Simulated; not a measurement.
**Si63C64 defect cell: magnetic states**


Method: DFT PBE, scalar-relativistic, plane waves, PAW.

## (1) The structure to begin with

It takes space group P3m1 (No. 156, trigonal). The conventional cell has a = 12.316 Å, b = 12.316 Å, c = 10.080 Å, α = 90.00°, β = 90.00°, γ = 120.00°. C (site symmetry m) is surrounded by 3 Si at 1.89 Å. Around C (site symmetry 3m) lie 3 Si at 1.88 Å. Si (site symmetry 1) has 4 C at 1.89 to 1.90 Å as nearest neighbours. Si (site symmetry m) has 4 C at 1.88 to 1.89 Å as nearest neighbours. Around C (site symmetry m) lie 4 Si at 1.89 Å. Around C (site symmetry m) lie 4 Si at 1.88 to 1.90 Å. Around C (site symmetry 1) lie 4 Si at 1.88 to 1.90 Å. Only part of the 39 independent sites is listed.

The input asks for a charge of -1 e on the cell.

Structure file:

```cif
data_structure
_symmetry_space_group_name_H-M 'P3m1'
_symmetry_Int_Tables_number 156
_cell_length_a 12.3160
_cell_length_b 12.3160
_cell_length_c 10.0800
_cell_angle_alpha 90.000
_cell_angle_beta 90.000
_cell_angle_gamma 120.000
_cell_volume 1324.13
loop_
_atom_site_label
_atom_site_type_symbol
_atom_site_symmetry_multiplicity
_atom_site_Wyckoff_symbol
_atom_site_fract_x
_atom_site_fract_y
_atom_site_fract_z
_atom_site_occupancy
C1 C 3 d 0.16667 0.58333 0.00050 1
C2 C 1 b 0.33333 0.66667 0.74980 1
Si1 Si 6 e 0.33333 0.91667 0.93780 1
Si2 Si 3 d 0.16667 0.58333 0.68790 1
Si3 Si 3 d 0.16667 0.58333 0.18790 1
C3 C 3 d 0.16667 0.83333 0.00050 1
C4 C 3 d 0.25000 0.75000 0.24980 1
C5 C 6 e 0.33333 0.91667 0.74980 1
Si4 Si 3 d 0.16667 0.83333 0.68790 1
Si5 Si 3 d 0.16667 0.83333 0.18790 1
C6 C 6 e 0.41667 0.08333 0.00050 1
C7 C 3 d 0.50000 0.00000 0.24980 1
C8 C 3 d 0.16667 0.58333 0.50050 1
Si6 Si 3 d 0.58333 0.16667 0.93780 1
Si7 Si 3 d 0.83333 0.91667 0.93780 1
Si8 Si 6 e 0.41667 0.08333 0.68790 1
Si9 Si 6 e 0.41667 0.08333 0.18790 1
Si10 Si 3 d 0.25000 0.75000 0.43780 1
C9 C 6 e 0.25000 0.00000 0.24980 1
C10 C 3 d 0.58333 0.16667 0.74980 1
C11 C 3 d 0.83333 0.91667 0.74980 1
C12 C 3 d 0.16667 0.83333 0.50050 1
Si11 Si 3 d 0.33333 0.16667 0.93780 1
Si12 Si 3 d 0.50000 0.00000 0.43780 1
C13 C 3 d 0.16667 0.08333 0.00050 1
C14 C 3 d 0.33333 0.16667 0.74980 1
C15 C 6 e 0.41667 0.08333 0.50050 1
Si13 Si 3 d 0.16667 0.08333 0.68790 1
Si14 Si 3 d 0.16667 0.08333 0.18790 1
Si15 Si 6 e 0.25000 0.00000 0.43780 1
C16 C 3 d 0.50000 0.25000 0.24980 1
C17 C 1 c 0.66667 0.33333 0.00050 1
Si16 Si 1 c 0.66667 0.33333 0.68790 1
Si17 Si 1 c 0.66667 0.33333 0.18790 1
C18 C 1 a 0.00000 0.00000 0.24980 1
C19 C 3 d 0.16667 0.08333 0.50050 1
Si18 Si 3 d 0.50000 0.25000 0.43780 1
C20 C 1 c 0.66667 0.33333 0.50050 1
Si19 Si 1 a 0.00000 0.00000 0.43780 1
```

## (2) Relaxing the atoms: Si63C64 defect cell, moments ++++, charge -1

input.yaml

```yaml
crystal:
  lattice:
    - [12.316, 0.0, 0.0]
    - [-6.158, 10.66596887, 0.0]
    - [0.0, 0.0, 10.08]
  atoms:
    - { symbol: C, position: [0.0, 0.0, 0.0005], spin: 0.75 }
    - { symbol: C, position: [0.25, 0.0, 0.0005], spin: 0.75 }
    - { symbol: C, position: [0.25, 0.25, 0.0005], spin: 0.75 }
    - { symbol: C, position: [0.16666667, 0.08333333, 0.7498], spin: 0.75 }
    - { symbol: Si, position: [0.16666667, 0.33333333, 0.9378] }
    - { symbol: Si, position: [0.16666667, 0.83333333, 0.9378] }
    - { symbol: Si, position: [0.41666667, 0.08333333, 0.9378] }
    - { symbol: Si, position: [0.41666667, 0.33333333, 0.9378] }
    - { symbol: Si, position: [0.91666667, 0.08333333, 0.9378] }
    - { symbol: Si, position: [0.91666667, 0.83333333, 0.9378] }
    - { symbol: Si, position: [0.0, 0.0, 0.6879] }
    - { symbol: Si, position: [0.25, 0.0, 0.6879] }
    - { symbol: Si, position: [0.25, 0.25, 0.6879] }
    - { symbol: Si, position: [0.0, 0.0, 0.1879] }
    - { symbol: Si, position: [0.25, 0.0, 0.1879] }
    - { symbol: Si, position: [0.25, 0.25, 0.1879] }
    - { symbol: C, position: [0.0, 0.25, 0.0005] }
    - { symbol: C, position: [0.0, 0.75, 0.0005] }
    - { symbol: C, position: [0.5, 0.25, 0.0005] }
    - { symbol: C, position: [0.08333333, 0.16666667, 0.2498] }
    - { symbol: C, position: [0.08333333, 0.91666667, 0.2498] }
    - { symbol: C, position: [0.33333333, 0.16666667, 0.2498] }
    - { symbol: C, position: [0.16666667, 0.33333333, 0.7498] }
    - { symbol: C, position: [0.16666667, 0.83333333, 0.7498] }
    - { symbol: C, position: [0.41666667, 0.08333333, 0.7498] }
    - { symbol: C, position: [0.41666667, 0.33333333, 0.7498] }
    - { symbol: C, position: [0.91666667, 0.08333333, 0.7498] }
    - { symbol: C, position: [0.91666667, 0.83333333, 0.7498] }
    - { symbol: Si, position: [0.0, 0.25, 0.6879] }
    - { symbol: Si, position: [0.0, 0.75, 0.6879] }
    - { symbol: Si, position: [0.5, 0.25, 0.6879] }
    - { symbol: Si, position: [0.0, 0.25, 0.1879] }
    - { symbol: Si, position: [0.0, 0.75, 0.1879] }
    - { symbol: Si, position: [0.5, 0.25, 0.1879] }
    - { symbol: C, position: [0.25, 0.5, 0.0005] }
    - { symbol: C, position: [0.25, 0.75, 0.0005] }
    - { symbol: C, position: [0.5, 0.0, 0.0005] }
    - { symbol: C, position: [0.5, 0.5, 0.0005] }
    - { symbol: C, position: [0.75, 0.0, 0.0005] }
    - { symbol: C, position: [0.75, 0.75, 0.0005] }
    - { symbol: C, position: [0.33333333, 0.41666667, 0.2498] }
    - { symbol: C, position: [0.33333333, 0.91666667, 0.2498] }
    - { symbol: C, position: [0.83333333, 0.91666667, 0.2498] }
    - { symbol: C, position: [0.0, 0.0, 0.5005] }
    - { symbol: C, position: [0.25, 0.0, 0.5005] }
    - { symbol: C, position: [0.25, 0.25, 0.5005] }
    - { symbol: Si, position: [0.41666667, 0.58333333, 0.9378] }
    - { symbol: Si, position: [0.41666667, 0.83333333, 0.9378] }
    - { symbol: Si, position: [0.66666667, 0.33333333, 0.9378] }
    - { symbol: Si, position: [0.66666667, 0.83333333, 0.9378] }
    - { symbol: Si, position: [0.91666667, 0.33333333, 0.9378] }
    - { symbol: Si, position: [0.91666667, 0.58333333, 0.9378] }
    - { symbol: Si, position: [0.25, 0.5, 0.6879] }
    - { symbol: Si, position: [0.25, 0.75, 0.6879] }
    - { symbol: Si, position: [0.5, 0.0, 0.6879] }
    - { symbol: Si, position: [0.5, 0.5, 0.6879] }
    - { symbol: Si, position: [0.75, 0.0, 0.6879] }
    - { symbol: Si, position: [0.75, 0.75, 0.6879] }
    - { symbol: Si, position: [0.25, 0.5, 0.1879] }
    - { symbol: Si, position: [0.25, 0.75, 0.1879] }
    - { symbol: Si, position: [0.5, 0.0, 0.1879] }
    - { symbol: Si, position: [0.5, 0.5, 0.1879] }
    - { symbol: Si, position: [0.75, 0.0, 0.1879] }
    - { symbol: Si, position: [0.75, 0.75, 0.1879] }
    - { symbol: Si, position: [0.08333333, 0.16666667, 0.4378] }
    - { symbol: Si, position: [0.08333333, 0.91666667, 0.4378] }
    - { symbol: Si, position: [0.33333333, 0.16666667, 0.4378] }
    - { symbol: C, position: [0.08333333, 0.41666667, 0.2498] }
    - { symbol: C, position: [0.08333333, 0.66666667, 0.2498] }
    - { symbol: C, position: [0.58333333, 0.16666667, 0.2498] }
    - { symbol: C, position: [0.58333333, 0.41666667, 0.2498] }
    - { symbol: C, position: [0.83333333, 0.16666667, 0.2498] }
    - { symbol: C, position: [0.83333333, 0.66666667, 0.2498] }
    - { symbol: C, position: [0.41666667, 0.58333333, 0.7498] }
    - { symbol: C, position: [0.41666667, 0.83333333, 0.7498] }
    - { symbol: C, position: [0.66666667, 0.33333333, 0.7498] }
    - { symbol: C, position: [0.66666667, 0.83333333, 0.7498] }
    - { symbol: C, position: [0.91666667, 0.33333333, 0.7498] }
    - { symbol: C, position: [0.91666667, 0.58333333, 0.7498] }
    - { symbol: C, position: [0.0, 0.25, 0.5005] }
    - { symbol: C, position: [0.0, 0.75, 0.5005] }
    - { symbol: C, position: [0.5, 0.25, 0.5005] }
    - { symbol: Si, position: [0.16666667, 0.58333333, 0.9378] }
    - { symbol: Si, position: [0.66666667, 0.08333333, 0.9378] }
    - { symbol: Si, position: [0.66666667, 0.58333333, 0.9378] }
    - { symbol: Si, position: [0.33333333, 0.41666667, 0.4378] }
    - { symbol: Si, position: [0.33333333, 0.91666667, 0.4378] }
    - { symbol: Si, position: [0.83333333, 0.91666667, 0.4378] }
    - { symbol: C, position: [0.0, 0.5, 0.0005] }
    - { symbol: C, position: [0.75, 0.25, 0.0005] }
    - { symbol: C, position: [0.75, 0.5, 0.0005] }
    - { symbol: C, position: [0.16666667, 0.58333333, 0.7498] }
    - { symbol: C, position: [0.66666667, 0.08333333, 0.7498] }
    - { symbol: C, position: [0.66666667, 0.58333333, 0.7498] }
    - { symbol: C, position: [0.25, 0.5, 0.5005] }
    - { symbol: C, position: [0.25, 0.75, 0.5005] }
    - { symbol: C, position: [0.5, 0.0, 0.5005] }
    - { symbol: C, position: [0.5, 0.5, 0.5005] }
    - { symbol: C, position: [0.75, 0.0, 0.5005] }
    - { symbol: C, position: [0.75, 0.75, 0.5005] }
    - { symbol: Si, position: [0.0, 0.5, 0.6879] }
    - { symbol: Si, position: [0.75, 0.25, 0.6879] }
    - { symbol: Si, position: [0.75, 0.5, 0.6879] }
    - { symbol: Si, position: [0.0, 0.5, 0.1879] }
    - { symbol: Si, position: [0.75, 0.25, 0.1879] }
    - { symbol: Si, position: [0.75, 0.5, 0.1879] }
    - { symbol: Si, position: [0.08333333, 0.41666667, 0.4378] }
    - { symbol: Si, position: [0.08333333, 0.66666667, 0.4378] }
    - { symbol: Si, position: [0.58333333, 0.16666667, 0.4378] }
    - { symbol: Si, position: [0.58333333, 0.41666667, 0.4378] }
    - { symbol: Si, position: [0.83333333, 0.16666667, 0.4378] }
    - { symbol: Si, position: [0.83333333, 0.66666667, 0.4378] }
    - { symbol: C, position: [0.33333333, 0.66666667, 0.2498] }
    - { symbol: C, position: [0.58333333, 0.66666667, 0.2498] }
    - { symbol: C, position: [0.58333333, 0.91666667, 0.2498] }
    - { symbol: C, position: [0.5, 0.75, 0.0005] }
    - { symbol: Si, position: [0.5, 0.75, 0.6879] }
    - { symbol: Si, position: [0.5, 0.75, 0.1879] }
    - { symbol: C, position: [0.83333333, 0.41666667, 0.2498] }
    - { symbol: C, position: [0.0, 0.5, 0.5005] }
    - { symbol: C, position: [0.75, 0.25, 0.5005] }
    - { symbol: C, position: [0.75, 0.5, 0.5005] }
    - { symbol: Si, position: [0.33333333, 0.66666667, 0.4378] }
    - { symbol: Si, position: [0.58333333, 0.66666667, 0.4378] }
    - { symbol: Si, position: [0.58333333, 0.91666667, 0.4378] }
    - { symbol: C, position: [0.5, 0.75, 0.5005] }
    - { symbol: Si, position: [0.83333333, 0.41666667, 0.4378] }
magnetization:
  spin_polarized: true
total_charge: -1
scf:
  occupations:
    method: explicit
    values: { up: [[1, 1, 1, 1]], down: [[1, 0, 0, 0]] }
  n_extra_bands: 6
output:
  forces: true
  stress: false
  eigenvalues: true
kpoints:
  mp_grid: { grid: [1, 1, 1] }
hamiltonian:
  xc: pbe
relax:
  f_tol: 0.02
  max_steps: 60
```

Started as:

```sh
dft run input.yaml --threads 8 --pin off --max-ram 18432MiB --backend cpu --events-out ev --progress --plain --runs-dir out
```

Standard output:

```text
Warning: RAYON_NUM_THREADS=8 ignored (pool sized by the plan → 8); use --threads N
scf.n_extra_bands = 6 over 256 filled bands (N_el = 509.0): the run solves 262 bands
Engine: dft, x86_64-unknown-linux-gnu
Pseudopotentials: kind: paw
Pseudopotential: C, paw, valence charge 4, recommended cutoff 420 eV (normal), C.paw
Pseudopotential: Si, paw, valence charge 4, recommended cutoff 420 eV (normal), Si.paw
Functional definition: PBE
  parameter kappa = 0.804
  parameter beta = 0.06672455060314922
  exchange = pbe_x(kappa = kappa, mu = beta*pi^2/3)
  correlation = pbe_c(beta = beta)
Crystal: 127 atoms, lattice volume = 1324.130 Å³
Basis set: ecut = 420 eV, 25935 PW (Γ), exchange–correlation on 180×180×144 points (8 copies of the dense FFT grid, shifted against one another)
Bands: 262, of which v1, the nominal top of the filled ones, is band 255 counted from 1 (254 counted from 0)
Symmetry: 6 space group operations
Space group: P3m1 (ITA 156), of the structure as read, at distance tolerance 1.1e-4 Å
Magnetic group: BNS 156.49 (UNI 1279), of the structure as read, at distance tolerance 1.1e-4 Å
k-points: 1
Non-local potential: C, projectors of the file, l = 0: 2, l = 1: 2, l = 2: 1
Non-local potential: Si, projectors of the file, l = 0: 2, l = 1: 2, l = 2: 2
PAW form: soft (Blöchl's): semilocal exchange-correlation on the pseudo side does not see the compensation charge
PAW one-centre angular grid: C, 110 points (default); XC on 64 Gauss nodes
PAW one-centre angular grid: Si, 110 points (default); XC on 64 Gauss nodes
Initial density: superposition of atomic densities (chi_scale 0.1, normalization cell)
Starting moments: Σ|m| = 3 μB on 4 of 127 sites
Initial wavefunctions: pseudopotential atomic-orbital guess
Functional: x = pbe(κ = 0.804, μ = 0.2195149727645171), c = pbe(β = 0.06672455060314922)
SCF iter   1: F=—  HF=-56231.071879 eV  |F-HF|=—  |Δ(HF+E_count)|=         —  Δρ=7.57e-2 (↑7.56e-2 ↓7.57e-2)  dr2=3.67e2  dr2_m=3.90e-1  M=3.000 μB ∫|m|=3.195 μB  β_m=1.00  ethr=3.10e-3  ⟨swp⟩=7.0  Hψ=2886  notcnv=0
preconditioner: auto → Resta (q_TF=auto, 2.326 Å⁻¹)  ε∞=7.5  [insulator: Δε(μ)=0.591 eV  Ē_g=9.056 eV  n_scr=276 (ndim 8)  ℏωp=23.0 eV  f_vac=0.000  ε∞_Penn≈7.5]
spin=Collinear: Resta preconditioning applied to the charge; magnetization (m = ρ↑ − ρ↓) channel mixes plain (no charge-response kernel on spin).
SCF iter   2: F=—  HF=-56156.452317 eV  |F-HF|=—  |Δ(HF+E_count)|=    7.46e1  Δρ=4.42e-2 (↑4.42e-2 ↓4.40e-2)  dr2=1.25e2  dr2_m=1.93e-2  M=3.000 μB ∫|m|=3.179 μB  β_m=1.00  ethr=3.10e-3  ⟨swp⟩=2.5  Hψ=1206  notcnv=0  defer=3
SCF iter   3: F=—  HF=-56120.755279 eV  |F-HF|=—  |Δ(HF+E_count)|=    3.57e1  Δρ=1.47e-2 (↑1.47e-2 ↓1.46e-2)  dr2=6.80e0  dr2_m=2.74e-3  M=3.000 μB ∫|m|=3.190 μB  β_m=0.30  ethr=3.10e-3  ⟨swp⟩=4.5  Hψ=1336  notcnv=0  defer=3
SCF iter   4: F=—  HF=-56119.790293 eV  |F-HF|=—  |Δ(HF+E_count)|=   9.65e-1  Δρ=3.68e-3 (↑3.68e-3 ↓3.68e-3)  dr2=5.25e-1  dr2_m=1.02e-3  M=3.000 μB ∫|m|=3.188 μB  β_m=0.30  ethr=1.34e-3  ⟨swp⟩=2.0  Hψ=696  notcnv=0  defer=3
SCF iter   5: F=—  HF=-56119.865215 eV  |F-HF|=—  |Δ(HF+E_count)|=   7.49e-2  Δρ=1.46e-3 (↑1.46e-3 ↓1.44e-3)  dr2=6.09e-2  dr2_m=4.40e-4  M=3.000 μB ∫|m|=3.193 μB  β_m=0.30  ethr=1.03e-4  ⟨swp⟩=3.0  Hψ=1042  notcnv=0  defer=3
SCF iter   6: F=—  HF=-56119.895186 eV  |F-HF|=—  |Δ(HF+E_count)|=   3.00e-2  Δρ=4.65e-4 (↑4.12e-4 ↓4.65e-4)  dr2=8.47e-3  dr2_m=2.61e-4  M=3.000 μB ∫|m|=3.194 μB  β_m=0.30  ethr=1.20e-5  ⟨swp⟩=2.0  Hψ=1042  notcnv=0  defer=3
Mixer restart at iter 6: flushing history
spin-set hold released at iteration 6 (site moments contracting): the magnetisation degrees of freedom join the quasi-Newton model from the next iteration; the mixer history was flushed
SCF iter   7: F=—  HF=-56119.893924 eV  |F-HF|=—  |Δ(HF+E_count)|=   1.26e-3  Δρ=2.91e-4 (↑2.58e-4 ↓2.91e-4)  dr2=3.12e-3  dr2_m=1.56e-4  M=3.000 μB ∫|m|=3.197 μB  β_m=0.55  ethr=1.66e-6  ⟨swp⟩=3.0  Hψ=1042  notcnv=0  defer=3
[... 246 lines left out ...]
    - { symbol: C, position: [0.6667549502809186, 0.3333774751404592, 0.7494699075046493] }
    - { symbol: C, position: [0.6666780056191692, 0.8333390028095844, 0.7496420739086445] }
    - { symbol: C, position: [0.9166225248595407, 0.3333774751404592, 0.7494699075046493] }
    - { symbol: C, position: [0.9166225248595408, 0.5832450497190814, 0.7494699075046493] }
    - { symbol: C, position: [-3.8058276464247864e-5, 0.25003805827646425, 0.5005779963221856] }
    - { symbol: C, position: [-3.8058276464303376e-5, 0.7499238834470714, 0.5005779963221856] }
    - { symbol: C, position: [0.5000761165529285, 0.25003805827646425, 0.5005779963221856] }
    - { symbol: Si, position: [0.16632331250925358, 0.5831616562546267, 0.9379410562210323] }
    - { symbol: Si, position: [0.6668383437453733, 0.08367668749074633, 0.9379410562210323] }
    - { symbol: Si, position: [0.6668383437453731, 0.5831616562546267, 0.9379410562210323] }
    - { symbol: Si, position: [0.3334503667645885, 0.4169007335291771, 0.43836115664500697] }
    - { symbol: Si, position: [0.3334503667645886, 0.9165496332354116, 0.43836115664500697] }
    - { symbol: Si, position: [0.8330992664708228, 0.9165496332354116, 0.43836115664500697] }
    - { symbol: C, position: [-0.0003356945686506241, 0.4998321527156746, 0.000467759375870271] }
    - { symbol: C, position: [0.7501678472843253, 0.25033569456865057, 0.00046775937587027104] }
    - { symbol: C, position: [0.7501678472843253, 0.4998321527156746, 0.00046775937587027115] }
    - { symbol: C, position: [0.16645748461730328, 0.5832287423086515, 0.7494524821525207] }
    - { symbol: C, position: [0.6667712576913485, 0.08354251538269664, 0.7494524821525207] }
    - { symbol: C, position: [0.6667712576913483, 0.5832287423086515, 0.7494524821525207] }
    - { symbol: C, position: [0.24999134766519857, 0.5002728905343108, 0.5008409115009713] }
    - { symbol: C, position: [0.24999134766519854, 0.7497184571308876, 0.5008409115009713] }
    - { symbol: C, position: [0.5002815428691123, 8.652334801397854e-6, 0.5008409115009713] }
    - { symbol: C, position: [0.5002815428691123, 0.5002728905343108, 0.5008409115009713] }
    - { symbol: C, position: [0.749727109465689, 8.652334801397854e-6, 0.5008409115009713] }
    - { symbol: C, position: [0.749727109465689, 0.7497184571308876, 0.5008409115009713] }
    - { symbol: Si, position: [-8.395568920377405e-5, 0.499958022155398, 0.6876582043987582] }
    - { symbol: Si, position: [0.7500419778446019, 0.2500839556892037, 0.6876582043987582] }
    - { symbol: Si, position: [0.7500419778446019, 0.499958022155398, 0.6876582043987582] }
    - { symbol: Si, position: [0.00011435822191685485, 0.5000571791109584, 0.18760254457332934] }
    - { symbol: Si, position: [0.7499428208890415, 0.2498856417780831, 0.18760254457332934] }
    - { symbol: Si, position: [0.7499428208890415, 0.5000571791109584, 0.18760254457332934] }
    - { symbol: Si, position: [0.08340826084775106, 0.416581098875868, 0.4379516859616349] }
    - { symbol: Si, position: [0.08340826084775116, 0.6668271619718832, 0.4379516859616349] }
    - { symbol: Si, position: [0.5831728380281169, 0.1665917391522489, 0.4379516859616349] }
    - { symbol: Si, position: [0.5831728380281168, 0.416581098875868, 0.4379516859616349] }
    - { symbol: Si, position: [0.8334189011241321, 0.1665917391522489, 0.4379516859616349] }
    - { symbol: Si, position: [0.833418901124132, 0.6668271619718832, 0.4379516859616349] }
    - { symbol: C, position: [0.3333417266158538, 0.666670863307927, 0.24965896638743826] }
    - { symbol: C, position: [0.5833291366920731, 0.666670863307927, 0.24965896638743826] }
    - { symbol: C, position: [0.583329136692073, 0.9166582733841461, 0.24965896638743826] }
    - { symbol: C, position: [0.49999999999999994, 0.7499999999999999, 0.00042034437984678696] }
    - { symbol: Si, position: [0.49999999999999994, 0.7499999999999999, 0.6880180618740993] }
    - { symbol: Si, position: [0.49999999999999994, 0.7499999999999999, 0.18763828420061424] }
    - { symbol: C, position: [0.8333333333333333, 0.41666666666666663, 0.2495252220475514] }
    - { symbol: C, position: [-4.248643985227396e-5, 0.49997875678007375, 0.5003962295679124] }
    - { symbol: C, position: [0.7500212432199261, 0.2500424864398523, 0.5003962295679124] }
    - { symbol: C, position: [0.7500212432199261, 0.49997875678007375, 0.5003962295679124] }
    - { symbol: Si, position: [0.33329763408808544, 0.6666488170440428, 0.43808011695333715] }
    - { symbol: Si, position: [0.5833511829559572, 0.6666488170440428, 0.43808011695333715] }
    - { symbol: Si, position: [0.5833511829559572, 0.9167023659119146, 0.43808011695333715] }
    - { symbol: C, position: [0.49999999999999994, 0.7499999999999999, 0.5007460881276845] }
    - { symbol: Si, position: [0.8333333333333333, 0.41666666666666663, 0.43788699549584037] }
```

It took 44 s on 8 threads of Intel Xeon Platinum 8375C at 2.90GHz (Ice Lake), shared host; peak memory 2.6 GiB.

Step by step:

| step | E - E(step 1) (eV/cell) | largest force component (eV/Å) |
| --- | --- | --- |
| 1 | 0.0000 | 1.7972 |
| 2 | -0.5545 | 0.6675 |
| 3 | -0.7084 | 0.0963 |
| 4 | -0.7121 | 0.0116 |
| 5 | -0.7121 | 0.0116 |

Step 1 is the start.

(Part 1 of 3 ends here.)
